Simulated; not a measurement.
A first try at a single point in a Gaussian basis of Cl₂Zn, SMILES [Cl][Zn][Cl], using the Python package of the program (0.2.0).

Script `energy_cl2zn.py`:
```python
from pathlib import Path

import dft


def main() -> None:
    cl2zn = (
        dft.Crystal.molecule()
        .atom("Cl", (-1.6309, 0.6765, -0.8275))
        .atom("Zn", (0.0461, 0.1511, 0.0445))
        .atom("Cl", (1.5738, -0.8924, 0.7697))
    )

    job = cl2zn.basis(gaussian="def2-SVPD").correlation("mp2").orbitals()
    done = job.run(threads=1, runs_dir="out")
    summary = done.report

    for key in ("converged", "free_energy_ev", "reference_energy_ev", "n_frozen", "n_occupied", "n_virtual"):
        print(f"{key:22s} {summary[key]}")

    print("correlation energy", round(summary["free_energy_ev"] - summary["reference_energy_ev"], 5), "eV")
    cluster = summary["correlation"].get("coupled_cluster")
    if cluster:
        print("cycles", cluster["cycles"], " T1 diagnostic", round(cluster["t1_diagnostic"], 4), " largest double", round(cluster["largest_double"], 4))

    field = summary["mean_field"]
    print("<S^2> =", round(abs(field["state"]["spin_squared"]), 4), " all-electron relativity setting:", field["relativity"])
    print("passes:", field["passes"])
    if "symmetry" in field:
        print("occupied orbitals by irrep:", field["symmetry"]["occupied"])

    lines = Path(summary["orbitals_path"]).read_text().splitlines()
    field_of = lambda key: [line.split("=")[1].strip() for line in lines if line.startswith(key)]
    orbitals = [(27.211386 * float(e), s, float(n)) for e, s, n in zip(field_of("Ene="), field_of("Spin="), field_of("Occup="))]
    homo = max(e for e, _, n in orbitals if n > 0.5)
    lumo = min(e for e, _, n in orbitals if n < 0.5)
    print(f"HOMO {homo:.3f} eV, LUMO {lumo:.3f} eV, gap {lumo - homo:.3f} eV")


if __name__ == "__main__":
    main()
```

```console
$ python energy_cl2zn.py
Traceback (most recent call last):
  File "energy_cl2zn.py", line 41, in <module>
    main()
    ~~~~^^
  File "energy_cl2zn.py", line 14, in main
    job = cl2zn.basis(gaussian="def2-SVPD").correlation("mp2").orbitals()
          ^^^^^^^^^^^
AttributeError: 'Crystal' object has no attribute 'basis'
$ echo $?
1
```

What is wrong, and how is it mended?

The fault: settings are called on the crystal, without .calculation(). The correction:

`energy_cl2zn.py`:
```python
from pathlib import Path

import dft


def main() -> None:
    cl2zn = (
        dft.Crystal.molecule()
        .atom("Cl", (-1.6309, 0.6765, -0.8275))
        .atom("Zn", (0.0461, 0.1511, 0.0445))
        .atom("Cl", (1.5738, -0.8924, 0.7697))
    )

    job = cl2zn.calculation().basis(gaussian="def2-SVPD").correlation("mp2").orbitals()
    done = job.run(threads=1, runs_dir="out")
    summary = done.report

    for key in ("converged", "free_energy_ev", "reference_energy_ev", "n_frozen", "n_occupied", "n_virtual"):
        print(f"{key:22s} {summary[key]}")

    print("correlation energy", round(summary["free_energy_ev"] - summary["reference_energy_ev"], 5), "eV")
    cluster = summary["correlation"].get("coupled_cluster")
    if cluster:
        print("cycles", cluster["cycles"], " T1 diagnostic", round(cluster["t1_diagnostic"], 4), " largest double", round(cluster["largest_double"], 4))

    field = summary["mean_field"]
    print("<S^2> =", round(abs(field["state"]["spin_squared"]), 4), " all-electron relativity setting:", field["relativity"])
    print("passes:", field["passes"])
    if "symmetry" in field:
        print("occupied orbitals by irrep:", field["symmetry"]["occupied"])

    lines = Path(summary["orbitals_path"]).read_text().splitlines()
    field_of = lambda key: [line.split("=")[1].strip() for line in lines if line.startswith(key)]
    orbitals = [(27.211386 * float(e), s, float(n)) for e, s, n in zip(field_of("Ene="), field_of("Spin="), field_of("Occup="))]
    homo = max(e for e, _, n in orbitals if n > 0.5)
    lumo = min(e for e, _, n in orbitals if n < 0.5)
    print(f"HOMO {homo:.3f} eV, LUMO {lumo:.3f} eV, gap {lumo - homo:.3f} eV")


if __name__ == "__main__":
    main()
```

After the fix:

Output of `python energy_cl2zn.py`:
```text
converged              True
free_energy_ev         -73390.58889413848
reference_energy_ev    -73372.57363393683
n_frozen               15
n_occupied             [17, 17]
n_virtual              [56, 56]
correlation energy -18.01526 eV
<S^2> = 0.0  all-electron relativity setting: none
passes: {'evaluations': 14, 'products': 39}
occupied orbitals by irrep: [{"A'": 24, "A''": 8}, {"A'": 24, "A''": 8}]
HOMO -12.525 eV, LUMO 0.860 eV, gap 13.385 eV
```

Notes:
- Total energies depend on the basis set; only differences at equal settings carry meaning.
- The geometry is a force-field or estimated start, not a minimum of this method, and the basis set is short of its limit.
- Levels such as HOMO and LUMO are orbital energies: in Hartree-Fock the gap is too wide and the LUMO hangs on the basis.
- Inner cores stay frozen, so this is valence correlation.
- S² is that of the Hartree-Fock reference.
- Finished in 1.6 s on 1 thread of Arm Neoverse V1, with other jobs on the host, peak memory 0.21 GiB.
